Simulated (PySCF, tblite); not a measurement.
# C₂ClF₅: changes of charge, electronic excitations, part 2 of 2

tblite 0.8.0 and PySCF 2.14.0. Atoms count from 0. The steps go on from the part before.

## (13) Single point (C₂ClF₅+ (doublet), FC(F)=[Cl+].F[C](F)F): wB97X-D3(BJ)/ma-def2-TZVP

Geometry: PBE0-D3(BJ)/def2-SVP.

The job: settings as JSON, then the geometry in Å.

```
{"job": {"kind": "sp", "xc": "wB97X", "basis": "ma-def2-TZVP", "d3": "d3bj", "grid": 2}, "charge": 1, "multiplicity": 2}
F     -1.288604     0.027229     1.243704
C     -0.050948     0.213338     1.015887
F      0.347065     1.420688     1.050021
F      0.743799    -0.652933     1.501213
C     -0.008976    -0.221222    -1.021315
F     -0.867893     0.638541    -1.423625
F     -0.454867    -1.420626    -0.983103
Cl     1.597468     0.012140    -1.436215
```

Log:

```text
final grid: 92184 points
cycle   1  E = -1035.5024323905  dE = -2.450e-02  |g| = 2.130e-01  |ddm| = 5.744e-01
cycle   2  E = -1035.5053863028  dE = -2.954e-03  |g| = 1.973e-01  |ddm| = 2.686e-01
cycle   3  E = -1035.5198050959  dE = -1.442e-02  |g| = 2.860e-02  |ddm| = 1.324e-01
cycle   4  E = -1035.5200180972  dE = -2.130e-04  |g| = 5.187e-03  |ddm| = 1.334e-02
cycle   5  E = -1035.5200413588  dE = -2.326e-05  |g| = 2.878e-03  |ddm| = 7.167e-03
cycle   6  E = -1035.5200499718  dE = -8.613e-06  |g| = 8.398e-04  |ddm| = 4.471e-03
cycle   7  E = -1035.5200522550  dE = -2.283e-06  |g| = 5.261e-04  |ddm| = 2.598e-03
cycle   8  E = -1035.5200528321  dE = -5.771e-07  |g| = 2.277e-04  |ddm| = 1.342e-03
cycle   9  E = -1035.5200529785  dE = -1.464e-07  |g| = 1.092e-04  |ddm| = 7.941e-04
cycle  10  E = -1035.5200529978  dE = -1.926e-08  |g| = 4.255e-05  |ddm| = 2.263e-04
cycle  11  E = -1035.5200530031  dE = -5.318e-09  |g| = 2.061e-05  |ddm| = 1.363e-04
converged SCF energy = -1035.5200530031
```

Wall time 47 s (1 thread of Arm Neoverse V2, shared host); peak memory 1.4 GiB.

## (14) Single point (C₂ClF₅): wB97X-D3(BJ)/ma-def2-TZVP in N,N-dimethylformamide

Geometry: PBE0-D3(BJ)/def2-SVP.

The job: settings as JSON, then the geometry in Å.

```
{"job": {"kind": "sp", "xc": "wB97X", "basis": "ma-def2-TZVP", "d3": "d3bj", "grid": 2, "solvent": "N,N-dimethylformamide"}, "charge": 0, "multiplicity": 1}
F     -1.296824     0.153920     1.197531
C     -0.045824     0.179334     0.762546
F      0.451220     1.389850     0.953942
F      0.665629    -0.699819     1.447924
C     -0.030551    -0.176202    -0.743439
F     -0.784908     0.701388    -1.394705
F     -0.554968    -1.386446    -0.898022
Cl     1.611530    -0.145372    -1.374757
```

Log:

```text
final grid: 92184 points
cycle   1  E = -1035.9609542621  dE = -3.203e-05  |g| = 5.021e-03  |ddm| = 6.218e-02
cycle   2  E = -1035.9609563111  dE = -2.049e-06  |g| = 4.631e-03  |ddm| = 1.232e-02
cycle   3  E = -1035.9609593887  dE = -3.078e-06  |g| = 6.702e-04  |ddm| = 2.679e-03
cycle   4  E = -1035.9609595068  dE = -1.180e-07  |g| = 2.062e-04  |ddm| = 1.489e-03
cycle   5  E = -1035.9609595281  dE = -2.132e-08  |g| = 5.574e-05  |ddm| = 8.258e-04
cycle   6  E = -1035.9609595292  dE = -1.074e-09  |g| = 2.299e-05  |ddm| = 9.475e-05
converged SCF energy = -1035.9609595292
```

Wall time 17 s (1 thread of Arm Neoverse V2, shared host); peak memory 1.4 GiB.

## (15) Single point (C2ClF5+ (doublet), FC(F)=[Cl+].F[C](F)F): wB97X-D3(BJ)/ma-def2-TZVP in N,N-dimethylformamide

Geometry: PBE0-D3(BJ)/def2-SVP.

The job: settings as JSON, then the geometry in Å.

```
{"job": {"kind": "sp", "xc": "wB97X", "basis": "ma-def2-TZVP", "d3": "d3bj", "grid": 2, "solvent": "N,N-dimethylformamide"}, "charge": 1, "multiplicity": 2}
F     -1.288604     0.027229     1.243704
C     -0.050948     0.213338     1.015887
F      0.347065     1.420688     1.050021
F      0.743799    -0.652933     1.501213
C     -0.008976    -0.221222    -1.021315
F     -0.867893     0.638541    -1.423625
F     -0.454867    -1.420626    -0.983103
Cl     1.597468     0.012140    -1.436215
```

Log:

```text
final grid: 92184 points
cycle   1  E = -1035.6088150039  dE = -2.524e-04  |g| = 1.479e-02  |ddm| = 1.037e-01
cycle   2  E = -1035.6088184257  dE = -3.422e-06  |g| = 1.551e-02  |ddm| = 2.599e-02
cycle   3  E = -1035.6088947928  dE = -7.637e-05  |g| = 1.495e-03  |ddm| = 8.129e-03
cycle   4  E = -1035.6088954738  dE = -6.810e-07  |g| = 3.542e-04  |ddm| = 1.924e-03
cycle   5  E = -1035.6088955705  dE = -9.675e-08  |g| = 1.665e-04  |ddm| = 1.398e-03
cycle   6  E = -1035.6088955836  dE = -1.305e-08  |g| = 3.865e-05  |ddm| = 2.011e-04
cycle   7  E = -1035.6088955874  dE = -3.846e-09  |g| = 2.545e-05  |ddm| = 1.061e-04
converged SCF energy = -1035.6088955874
```

It took 30 s on 1 thread of Arm Neoverse V2, shared host; peak memory 1.4 GiB.

## (16) Changes of charge: wB97X-D3(BJ)/ma-def2-TZVP

This step combines the energies above: geometries from PBE0-D3(BJ)/def2-SVP, zero-point and thermal terms from PBE0-D3(BJ)/def2-SVP.

The job: settings as JSON, then the geometry in Å.

```
{"job": {"kind": "rx", "dirs": [1], "geom": {"xc": "PBE0", "basis": "def2-SVP", "d3": "d3bj", "grid": 1}, "hess": 1, "level": {"xc": "wB97X", "basis": "ma-def2-TZVP", "d3": "d3bj", "solvents": ["N,N-dimethylformamide"]}}, "charge": 0, "multiplicity": 1}
F     -1.296824     0.153920     1.197531
C     -0.045824     0.179334     0.762546
F      0.451220     1.389850     0.953942
F      0.665629    -0.699819     1.447924
C     -0.030551    -0.176202    -0.743439
F     -0.784908     0.701388    -1.394705
F     -0.554968    -1.386446    -0.898022
Cl     1.611530    -0.145372    -1.374757
```

Output (the driver's rows laid out field by field):

```text
ionisation and electron attachment, wB97X-D3(BJ)/ma-def2-TZVP // PBE0-D3(BJ)/def2-SVP

row 1
  change                  oxidation
  charge                  1
  multiplicity            2
  vertical_ev             12.9455
  vertical_s2             0.755
  formula                 C2ClF5
  smiles                  FC(F)=[Cl+].F[C](F)F
  kept                    no
  pieces                  2
  point_group             Cs
  adiabatic_electronic_ev 11.9659
  adiabatic_ev            11.9322
  free_energy_ev          11.878
  s2                      0.753
  bonds_moved             1 4 1.547 2.083; 4 7 1.76 1.675; 0 1 1.325 1.272; 1 2 1.323 1.272
  spin_on                 1 C 0.271; 4 C 0.222; 7 Cl 0.146
  charge_moved            7 Cl 0.269; 0 F 0.124; 3 F 0.122; 2 F 0.121
  vertical_back_ev        9.3208
  relaxation_parent_ev    2.6452
  relaxation_ion_ev       0.9795
  reorganisation_ev       3.6247
  solution                solvent N,N-dimethylformamide, absolute_potential_v 9.4922, solvation_parent_kj -3.06, solvation_ion_kj -233.26
```

Run time: 20 min. Hardware: 1 thread of Arm Neoverse V2, shared host; peak memory 1.4 GiB.

Energy taken up on oxidation, or given off on reduction (eV; adiabatic with zero-point energy):

```csv
change,product,vertical,adiabatic,free energy,reorganisation,⟨S²⟩
oxidation (multiplicity 2),"C2ClF5 (held by a long bond, 2.08 Å)",12.95,11.93,11.88,3.62,0.75
```

On oxidation to multiplicity 2 charge changes most on Cl7 (+0.27 e), F0 (+0.12 e), F3 (+0.12 e); the spin sits on C1 (0.27), C4 (0.22), Cl7 (0.15); the bond C1–C4 goes from 1.547 to 2.083 Å; the absolute potential is 9.49 V in N,N-dimethylformamide.

## (17) Electronic excitations: TDDFT PBE0/def2-SVPD

The job: settings as JSON, then the geometry in Å.

```
{"job": {"kind": "uv", "xc": "PBE0", "basis": "def2-SVPD", "nstates": 6, "ntriplets": 0}, "charge": 0, "multiplicity": 1}
F     -1.296824     0.153920     1.197531
C     -0.045824     0.179334     0.762546
F      0.451220     1.389850     0.953942
F      0.665629    -0.699819     1.447924
C     -0.030551    -0.176202    -0.743439
F     -0.784908     0.701388    -1.394705
F     -0.554968    -1.386446    -0.898022
Cl     1.611530    -0.145372    -1.374757
```

Level: TDDFT PBE0/def2-SVPD, vertical, gas phase, core orbitals frozen in the response.

Log:

```text
coarse grid: 9232 points
cycle   1  E = -1034.0505440645  dE =  1.491e+00  |g| = 1.090e+00  |ddm| = 3.532e+00
cycle   2  E = -1033.7216171059  dE =  3.289e-01  |g| = 1.806e+00  |ddm| = 2.475e+00
cycle   3  E = -1034.2668156340  dE = -5.452e-01  |g| = 5.347e-02  |ddm| = 1.555e+00
cycle   4  E = -1034.2671575818  dE = -3.419e-04  |g| = 3.398e-02  |ddm| = 1.065e-01
cycle   5  E = -1034.2673704550  dE = -2.129e-04  |g| = 9.379e-03  |ddm| = 4.148e-02
cycle   6  E = -1034.2673845655  dE = -1.411e-05  |g| = 1.624e-03  |ddm| = 8.396e-03
cycle   7  E = -1034.2673849863  dE = -4.209e-07  |g| = 4.157e-04  |ddm| = 1.793e-03
final grid: 92184 points
cycle   8  E = -1034.3843667522  dE = -2.925e-05  |g| = 5.307e-03  |ddm| = 4.558e-02
cycle   9  E = -1034.3843617665  dE =  4.986e-06  |g| = 7.796e-03  |ddm| = 1.131e-02
cycle  10  E = -1034.3843718318  dE = -1.007e-05  |g| = 3.725e-04  |ddm| = 6.174e-03
cycle  11  E = -1034.3843718603  dE = -2.845e-08  |g| = 1.245e-04  |ddm| = 7.354e-04
cycle  12  E = -1034.3843718633  dE = -3.036e-09  |g| = 5.242e-05  |ddm| = 2.058e-04
cycle  13  E = -1034.3843718638  dE = -5.352e-10  |g| = 7.078e-06  |ddm| = 6.190e-05
converged SCF energy = -1034.3843718638

Static polarisability (au): isotropic 43.694, principal 40.163 40.713 50.208

Singlet excitations
state   eV       nm        f      main configurations
  1   7.9790    155.4   0.00035   H-1->L 0.66, H->L 0.32
  2   7.9829    155.3   0.00528   H->L 0.65, H-1->L 0.32
  3   9.5227    130.2   0.09398   H-2->L 0.86
  4   9.7852    126.7   0.06262   H-1->L+1 0.69, H->L+1 0.23
  5   9.8094    126.4   0.06431   H->L+1 0.68, H-1->L+1 0.23
  6  10.0676    123.2   0.00344   H->L+2 0.71, H-1->L+2 0.21
```

Wall time 25 s (1 thread of Arm Neoverse V2, shared host); peak memory 0.85 GiB.

Frontier orbitals and where they lie:

| orbital | eV | atoms |
| --- | --- | --- |
| HOMO−3 | -12.77 | F3 33 %, F2 33 %, F0 31 % |
| HOMO−2 | -11.36 | Cl7 20 %, F5 17 %, F6 17 % |
| HOMO−1 | -10.24 | Cl7 82 %, C4 6 %, F5 5 % |
| HOMO | -10.24 | Cl7 81 %, C4 8 % |
| LUMO | -0.42 | Cl7 58 %, C4 28 % |
| LUMO+1 | 0.75 | Cl7 25 %, C1 18 %, C4 13 % |
| LUMO+2 | 1.30 | F5 16 %, F6 16 %, C4 15 % |

With each of the 6 states as a Gaussian band of 0.4 eV half-width at 1/e, the curve within the window shown has maxima at 156 nm (ε 230), 128 nm (ε 8,000) L/(mol cm). Beyond the last state computed it falls off for lack of states. The curve at chosen wavelengths:

nm, ε (L/mol/cm) and a bar:
```
      120        799 ###
      122       2243 ########
      124       4533 #################
      126       6841 ##########################
      128       8000 ##############################
      130       7479 ############################
      132       5715 #####################
      133       4652 #################
      135       2689 ##########
      137       1303 #####
      139        533 ##
      141        188 #
      143         65 
      145         40 
      147         59 
      149        101 
      151        154 
      153        201 #
      155        226 #
      156        228 #
      158        210 #
      160        171 #
      162        125 
      164         82 
      166         49 
      168         27
```

Further results of this job:

| property | computed |
| --- | --- |
| dipole moment (D) | 0.42 |
| polarisability (Å³) | 6.47 |
| HOMO–LUMO gap (eV) | 9.82 |
| −ε(HOMO) (eV) | 10.24 |

## (18) Spectra of the species

The job, as its differences from that of step 17:

```diff
@@ -1,2 +1,2 @@
-{"job": {"kind": "uv", "xc": "PBE0", "basis": "def2-SVPD", "nstates": 6, "ntriplets": 0}, "charge": 0, "multiplicity": 1}
+{"job": {"kind": "rx", "dirs": [1], "geom": {"xc": "PBE0", "basis": "def2-SVP", "d3": "d3bj", "grid": 1}, "hess": 1, "level": {"xc": "wB97X", "basis": "ma-def2-TZVP", "d3": "d3bj", "solvents": ["N,N-dimethylformamide"]}, "spectra": true}, "charge": 0, "multiplicity": 1}
 F     -1.296824     0.153920     1.197531
```

Log:

```text
uv FC(F)(F)C(F)(F)Cl +0: TDDFT PBE0/def2-SVPD, vertical, gas phase, core orbitals frozen in the response
```

Run time: 25 s. Hardware: 1 thread of Arm Neoverse V2, shared host; peak memory 0.85 GiB.

This step only lists the spectra that were run on the species above.

## (19) Outcome

This closing draws on all 2 parts.

```
                                     quantity                                  value
    strongest single infrared mode (GFN2-xTB)                  1126 cm⁻¹, 345 km/mol
                 zero-point energy (GFN2-xTB)                          15.4 kcal/mol
                                  point group                                     Cs
         rotational constants (main isotopes)                   2.36, 1.53, 1.38 GHz
ionisation energy (wB97X-D3(BJ)/ma-def2-TZVP)  vertical 12.95 eV, adiabatic 11.93 eV
              lowest singlet (PBE0/def2-SVPD)            7.98 eV (155 nm), f = 0.000
     brightest single state of those computed            state 3, 9.52 eV, f = 0.094
```

**Reading.** No mode is imaginary among the 18: a minimum at this level. The strongest single mode, at 1126 cm⁻¹, moves mainly C1. GFN2-xTB is a fitted tight-binding method: band positions and strengths are rough. Its intensities can rank the bands wrongly. The optimisation took 6 steps and gained 0.028 eV; among the close pairs (by a distance rule), C4–Cl7 changed most, from 1.775 to 1.760 Å (PBE0/def2-SVP). At wB97X-D3(BJ)/ma-def2-TZVP, relaxation with the zero-point term after oxidation moves the energy taken up from 12.95 eV (vertical) to 11.93 eV (adiabatic, with zero-point energy). The lowest singlet, at 7.98 eV, is HOMO−1→LUMO 0.66, HOMO→LUMO 0.32 and is dark; of the 6 states computed, the strongest absorption comes from states 4 to 5 together at 9.81 eV.
